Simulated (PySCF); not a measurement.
# diboron tetrafluoride (B₂F₄): NMR shifts and spin-spin couplings at several levels of theory

Aim: compute the NMR shifts and spin-spin couplings of diboron tetrafluoride (B₂F₄) (`FB(F)B(F)F`) at several levels, and see how far they spread and what each costs.

Programs: PySCF 2.14.0, with density-fitted response routines of our own. Each step states its level of theory. These are calculated values for one molecule in the gas phase, unless marked as measured. Atoms count from 0, in the outputs and in this text.

## Step 1: The molecule as given

6 atoms, charge 0, multiplicity 1; geometry from: GFN2-xTB. The atoms were then displaced at random by about 0.01 Å, so the start is not that level's minimum.

Bonds of the start (Å): F0–B1 1.32, B1–F2 1.33, B1–B3 1.76, B3–F4 1.29, B3–F5 1.29.

## Step 2: Optimising the geometry at PBE0-D3(BJ)/def2-SVP

Job settings and geometry (Å):

```
{"job": {"xc": "PBE0", "basis": "def2-SVP", "d3": "d3bj", "grid": 1, "shake": 0.01, "kind": "geom"}, "charge": 0, "multiplicity": 1}
F     -1.561770    -1.028160     0.458550
B     -0.854260    -0.074150    -0.116120
F     -1.580090     0.740330    -0.874780
B      0.882590     0.073550     0.101840
F      1.403830     0.754970     1.066560
F      1.733870    -0.496560    -0.680710
```

The run is started by

```
> OMP_NUM_THREADS=1 python probes_run.py task.json out
```

This one command runs all jobs of the session in turn.

Log:

```text
step   0  E = -448.50868670  max force = 0.031883
step   1  E = -448.50834447  max force = 0.017239
step   2  E = -448.51052047  max force = 0.009367
step   3  E = -448.51099536  max force = 0.006320
step   4  E = -448.51129064  max force = 0.004663
step   5  E = -448.51135713  max force = 0.002190
step   6  E = -448.51139524  max force = 0.000680
step   7  E = -448.51140325  max force = 0.000384
optimisation converged
```

Wall time 15 s (1 thread of Arm Neoverse V2, shared host); peak memory 0.34 GiB.

Relaxation path: (the energy doesn't fall at every step)

```tsv
step	energy from step 0 (eV)	largest force component (eV/Å)
0	0.0000	1.6395
1	0.0093	0.8865
2	-0.0499	0.4817
3	-0.0628	0.3250
4	-0.0709	0.2398
5	-0.0727	0.1126
6	-0.0737	0.0350
7	-0.0739	0.0197
```

Close pairs (by a distance rule), those that changed most:

```tsv
bond	before (Å)	after (Å)	change (Å)
B1–B3	1.757	1.723	-0.034
B3–F5	1.289	1.318	+0.029
B3–F4	1.291	1.318	+0.027
B1–F2	1.329	1.318	-0.011
F0–B1	1.319	1.318	-0.001
```

The next job starts from the end point, and lists it.

```tsv
at the end point	value
point group (found at 0.08 Å tolerance)	D2d
rotational constants (GHz, main isotopes)	5.282, 2.050, 2.034
dipole moment (D)	0.01
```

## Step 3: NMR shieldings: PBE0/6-31G*

Job settings and geometry (Å):

```
{"job": {"kind": "nmr", "xc": "PBE0", "basis": "6-31G*", "pop": true}, "charge": 0, "multiplicity": 1}
F     -0.698876    -1.502221     0.964731
B     -0.713983    -0.442346     0.180954
F     -1.885111    -0.082314    -0.305059
B      0.722786     0.431652    -0.193237
F      1.145622     1.428317     0.558995
F      1.451284     0.137649    -1.251313
```

Level: GIAO PBE0/6-31G* NMR shielding, non-relativistic, gas phase.

Log:

```text
coarse grid: 6520 points
cycle   1  E = -448.7038853286  dE =  6.866e-01  |g| = 8.777e-01  |ddm| = 2.480e+00
cycle   2  E = -448.5520074668  dE =  1.519e-01  |g| = 1.319e+00  |ddm| = 1.191e+00
cycle   3  E = -448.8304698539  dE = -2.785e-01  |g| = 1.800e-02  |ddm| = 7.273e-01
cycle   4  E = -448.8305542158  dE = -8.436e-05  |g| = 4.659e-03  |ddm| = 2.450e-02
cycle   5  E = -448.8305598580  dE = -5.642e-06  |g| = 6.404e-04  |ddm| = 5.213e-03
final grid: 68832 points
cycle   6  E = -448.8389838801  dE = -3.716e-05  |g| = 1.201e-03  |ddm| = 1.837e-02
cycle   7  E = -448.8389840772  dE = -1.971e-07  |g| = 8.829e-04  |ddm| = 1.519e-03
cycle   8  E = -448.8389841986  dE = -1.213e-07  |g| = 4.323e-04  |ddm| = 7.942e-04
cycle   9  E = -448.8389842271  dE = -2.850e-08  |g| = 4.878e-05  |ddm| = 2.570e-04
cycle  10  E = -448.8389842274  dE = -3.811e-10  |g| = 2.528e-05  |ddm| = 4.625e-05
converged SCF energy = -448.8389842274

GIAO shielding tensors (ppm)
atom      isotropic    diamagn.    paramagn.     s11        s22        s33       span
  0 F      233.600     468.542    -234.942     32.908    294.042    373.848    340.940
  1 B       89.938     198.661    -108.724     72.986     95.033    101.794     28.808
  2 F      233.228     468.549    -235.322     32.099    293.746    373.838    341.738
  3 B       89.946     198.673    -108.727     73.019     95.017    101.802     28.783
  4 F      233.634     468.564    -234.930     32.943    294.171    373.787    340.844
  5 F      233.247     468.515    -235.268     32.124    293.670    373.947    341.824
```

It took 3.5 s on 1 thread of Arm Neoverse V2, shared host; peak memory 0.42 GiB.

Shifts follow as δ = σ(reference) − σ, with reference shieldings (ppm) from runs at the same level and on the same kind of geometry: ¹⁹F CFCl3 198.9, ¹¹B BF3·OEt2 112.3. The references are single molecules in the gas phase, so shifts against H2O, NH3, PH3, H3PO4 or CFCl3 are not on the usual liquid scales and can be off by tens of ppm. Atoms listed in one row are averaged.

```tsv
atoms	environment	σ (ppm)	δ (ppm)
F0, F2, F4, F5	fluorine bonded to B	233.4	-34.5
B1, B3	boron bonded to B, 2 F	89.9	22.3
```

The run also stored atomic charges by several schemes (e):

```tsv
atoms	Mulliken	IAO	Hirshfeld	ESP fit
F0, F2, F4, F5	-0.24	-0.30	-0.12	-0.20
B1, B3	0.49	0.59	0.24	0.39
```

Mayer bond orders: F0–B1 1.17, B1–F2 1.17, B1–B3 0.92, B3–F4 1.17, B3–F5 1.17.

## Step 4: Shielding tensors: PBE0/6-311+G(2d,p)

Same as in step 3 but for these lines:

```diff
@@ -1,2 +1,2 @@
-{"job": {"kind": "nmr", "xc": "PBE0", "basis": "6-31G*", "pop": true}, "charge": 0, "multiplicity": 1}
+{"job": {"kind": "nmr", "xc": "PBE0", "basis": "6-311+G(2d,p)", "pop": true}, "charge": 0, "multiplicity": 1}
 F     -0.698876    -1.502221     0.964731
```

Method: GIAO PBE0/6-311+G(2d,p) NMR shielding, non-relativistic, gas phase.

Log:

```text
coarse grid: 6520 points
cycle   1  E = -448.8775874786  dE =  7.070e-01  |g| = 8.570e-01  |ddm| = 2.262e+00
cycle   2  E = -448.7177638537  dE =  1.598e-01  |g| = 1.366e+00  |ddm| = 1.013e+00
cycle   3  E = -448.9921950427  dE = -2.744e-01  |g| = 1.519e-02  |ddm| = 5.947e-01
cycle   4  E = -448.9922366567  dE = -4.161e-05  |g| = 5.433e-03  |ddm| = 2.676e-02
cycle   5  E = -448.9922408451  dE = -4.188e-06  |g| = 5.364e-04  |ddm| = 4.761e-03
final grid: 68832 points
cycle   6  E = -449.0042207047  dE = -9.324e-05  |g| = 5.864e-03  |ddm| = 4.691e-02
cycle   7  E = -449.0042182585  dE =  2.446e-06  |g| = 6.878e-03  |ddm| = 5.071e-03
cycle   8  E = -449.0042243355  dE = -6.077e-06  |g| = 9.458e-04  |ddm| = 2.819e-03
cycle   9  E = -449.0042244826  dE = -1.471e-07  |g| = 1.570e-04  |ddm| = 7.564e-04
cycle  10  E = -449.0042244853  dE = -2.681e-09  |g| = 8.677e-05  |ddm| = 1.091e-04
cycle  11  E = -449.0042244864  dE = -1.120e-09  |g| = 6.435e-06  |ddm| = 4.652e-05
cycle  12  E = -449.0042244864  dE = -7.390e-12  |g| = 5.337e-07  |ddm| = 5.591e-06
converged SCF energy = -449.0042244864

GIAO shielding tensors (ppm)
atom      isotropic    diamagn.    paramagn.     s11        s22        s33       span
  0 F      224.717     470.358    -245.641     23.697    288.959    361.495    337.798
  1 B       79.095     197.221    -118.126     62.033     83.504     91.748     29.716
  2 F      224.321     470.314    -245.993     22.928    288.621    361.415    338.487
  3 B       79.101     197.247    -118.146     62.068     83.484     91.753     29.684
  4 F      224.756     470.372    -245.617     23.738    289.087    361.441    337.704
  5 F      224.327     470.284    -245.958     22.917    288.546    361.517    338.600
```

Wall time 9 s (1 thread of Arm Neoverse V2, shared host); peak memory 0.67 GiB.

This run: δ F0 -49.8, B1 23.3 ppm (means over like atoms).

## Step 5: NMR shieldings: PBE0/def2-SVP

Same as in step 4 but for these lines:

```diff
@@ -1,2 +1,2 @@
-{"job": {"kind": "nmr", "xc": "PBE0", "basis": "6-311+G(2d,p)", "pop": true}, "charge": 0, "multiplicity": 1}
+{"job": {"kind": "nmr", "xc": "PBE0", "basis": "def2-SVP", "pop": true}, "charge": 0, "multiplicity": 1}
 F     -0.698876    -1.502221     0.964731
```

With the program's defaults for keys left out, this is: GIAO PBE0/def2-SVP NMR shielding, non-relativistic, gas phase.

Log:

```text
coarse grid: 6520 points
cycle   1  E = -448.3353282276  dE =  6.546e-01  |g| = 8.416e-01  |ddm| = 2.795e+00
cycle   2  E = -448.1907391496  dE =  1.446e-01  |g| = 1.275e+00  |ddm| = 1.343e+00
cycle   3  E = -448.4553183075  dE = -2.646e-01  |g| = 1.568e-02  |ddm| = 8.148e-01
cycle   4  E = -448.4553726555  dE = -5.435e-05  |g| = 3.235e-03  |ddm| = 1.560e-02
cycle   5  E = -448.4553747350  dE = -2.079e-06  |g| = 3.291e-04  |ddm| = 3.314e-03
final grid: 68832 points
cycle   6  E = -448.5091208084  dE = -5.259e-05  |g| = 1.724e-03  |ddm| = 1.516e-02
cycle   7  E = -448.5091209675  dE = -1.591e-07  |g| = 1.492e-03  |ddm| = 2.300e-03
cycle   8  E = -448.5091212703  dE = -3.028e-07  |g| = 4.290e-04  |ddm| = 1.198e-03
cycle   9  E = -448.5091213019  dE = -3.163e-08  |g| = 7.857e-05  |ddm| = 3.597e-04
cycle  10  E = -448.5091213030  dE = -1.028e-09  |g| = 2.983e-05  |ddm| = 7.737e-05
cycle  11  E = -448.5091213031  dE = -1.480e-10  |g| = 5.322e-06  |ddm| = 2.287e-05
converged SCF energy = -448.5091213031

GIAO shielding tensors (ppm)
atom      isotropic    diamagn.    paramagn.     s11        s22        s33       span
  0 F      234.962     462.552    -227.591     35.456    292.266    377.163    341.707
  1 B       86.996     204.104    -117.108     67.147     92.376    101.464     34.317
  2 F      234.556     462.553    -227.997     34.576    291.982    377.110    342.534
  3 B       87.004     204.114    -117.110     67.179     92.361    101.472     34.293
  4 F      234.994     462.587    -227.593     35.486    292.392    377.104    341.618
  5 F      234.572     462.501    -227.929     34.596    291.906    377.215    342.620
```

Wall time 3.6 s (1 thread of Arm Neoverse V2, shared host); peak memory 0.41 GiB.

This run: δ F0 -20.1, B1 23.7 ppm (means over like atoms).

## Step 6: Nuclear shieldings: PBE0/def2-TZVP

Same as in step 5 but for these lines:

```diff
@@ -1,2 +1,2 @@
-{"job": {"kind": "nmr", "xc": "PBE0", "basis": "def2-SVP", "pop": true}, "charge": 0, "multiplicity": 1}
+{"job": {"kind": "nmr", "xc": "PBE0", "basis": "def2-TZVP", "pop": true}, "charge": 0, "multiplicity": 1}
 F     -0.698876    -1.502221     0.964731
```

Method: GIAO PBE0/def2-TZVP NMR shielding, non-relativistic, gas phase.

Log:

```text
coarse grid: 6520 points
cycle   1  E = -448.9304463643  dE =  7.035e-01  |g| = 8.627e-01  |ddm| = 2.082e+00
cycle   2  E = -448.7722022816  dE =  1.582e-01  |g| = 1.369e+00  |ddm| = 9.248e-01
cycle   3  E = -449.0454539687  dE = -2.733e-01  |g| = 1.373e-02  |ddm| = 5.560e-01
cycle   4  E = -449.0454934482  dE = -3.948e-05  |g| = 5.046e-03  |ddm| = 2.357e-02
cycle   5  E = -449.0454978607  dE = -4.413e-06  |g| = 5.227e-04  |ddm| = 5.457e-03
final grid: 68832 points
cycle   6  E = -449.0525181065  dE = -1.811e-04  |g| = 5.691e-03  |ddm| = 4.685e-02
cycle   7  E = -449.0525153780  dE =  2.728e-06  |g| = 6.952e-03  |ddm| = 4.832e-03
cycle   8  E = -449.0525216959  dE = -6.318e-06  |g| = 7.605e-04  |ddm| = 2.844e-03
cycle   9  E = -449.0525217883  dE = -9.234e-08  |g| = 1.800e-04  |ddm| = 5.326e-04
cycle  10  E = -449.0525217927  dE = -4.409e-09  |g| = 8.034e-05  |ddm| = 1.192e-04
cycle  11  E = -449.0525217936  dE = -9.547e-10  |g| = 8.370e-06  |ddm| = 3.904e-05
converged SCF energy = -449.0525217936

GIAO shielding tensors (ppm)
atom      isotropic    diamagn.    paramagn.     s11        s22        s33       span
  0 F      222.459     465.438    -242.979     16.882    288.675    361.820    344.938
  1 B       79.511     197.096    -117.585     61.817     84.269     92.447     30.630
  2 F      222.052     465.473    -243.420     16.093    288.342    361.723    345.630
  3 B       79.519     197.096    -117.577     61.853     84.251     92.452     30.600
  4 F      222.495     465.455    -242.960     16.924    288.801    361.760    344.837
  5 F      222.066     465.441    -243.375     16.101    288.269    361.828    345.727
```

Wall time 11 s (1 thread of Arm Neoverse V2, shared host); peak memory 0.86 GiB.

Key values: δ F0 -43.4, B1 23.1 ppm (means over like atoms).

## Step 7: Nuclear shieldings: PBE0/cc-pVDZ

Same as in step 6 but for these lines:

```diff
@@ -1,2 +1,2 @@
-{"job": {"kind": "nmr", "xc": "PBE0", "basis": "def2-TZVP", "pop": true}, "charge": 0, "multiplicity": 1}
+{"job": {"kind": "nmr", "xc": "PBE0", "basis": "cc-pVDZ", "pop": true}, "charge": 0, "multiplicity": 1}
 F     -0.698876    -1.502221     0.964731
```

With the program's defaults for keys left out, this is: GIAO PBE0/cc-pVDZ NMR shielding, non-relativistic, gas phase.

Log:

```text
coarse grid: 6520 points
cycle   1  E = -448.7452567851  dE =  7.238e-01  |g| = 8.494e-01  |ddm| = 5.171e+00
cycle   2  E = -448.5916108665  dE =  1.536e-01  |g| = 1.303e+00  |ddm| = 2.546e+00
cycle   3  E = -448.8670753972  dE = -2.755e-01  |g| = 1.653e-02  |ddm| = 1.519e+00
cycle   4  E = -448.8671374804  dE = -6.208e-05  |g| = 3.689e-03  |ddm| = 3.460e-02
cycle   5  E = -448.8671405125  dE = -3.032e-06  |g| = 4.437e-04  |ddm| = 8.749e-03
final grid: 68832 points
cycle   6  E = -448.8672444690  dE = -5.393e-05  |g| = 1.780e-03  |ddm| = 3.569e-02
cycle   7  E = -448.8672446791  dE = -2.100e-07  |g| = 1.416e-03  |ddm| = 4.099e-03
cycle   8  E = -448.8672449395  dE = -2.604e-07  |g| = 4.658e-04  |ddm| = 1.999e-03
cycle   9  E = -448.8672449761  dE = -3.660e-08  |g| = 8.428e-05  |ddm| = 7.882e-04
cycle  10  E = -448.8672449773  dE = -1.244e-09  |g| = 2.750e-05  |ddm| = 1.548e-04
cycle  11  E = -448.8672449775  dE = -1.259e-10  |g| = 4.753e-06  |ddm| = 3.758e-05
converged SCF energy = -448.8672449775

GIAO shielding tensors (ppm)
atom      isotropic    diamagn.    paramagn.     s11        s22        s33       span
  0 F      230.779     462.186    -231.408     26.065    292.207    374.065    347.999
  1 B       90.217     206.494    -116.277     69.267     93.818    107.565     38.298
  2 F      230.414     462.193    -231.779     25.230    291.889    374.124    348.894
  3 B       90.225     206.508    -116.282     69.298     93.803    107.575     38.277
  4 F      230.813     462.211    -231.398     26.100    292.334    374.005    347.905
  5 F      230.432     462.145    -231.714     25.249    291.808    374.238    348.989
```

Wall time 3.8 s (1 thread of Arm Neoverse V2, shared host); peak memory 0.46 GiB.

This run: δ F0 -29.7, B1 23.6 ppm (means over like atoms).

(Part 1 of 2 ends here.)
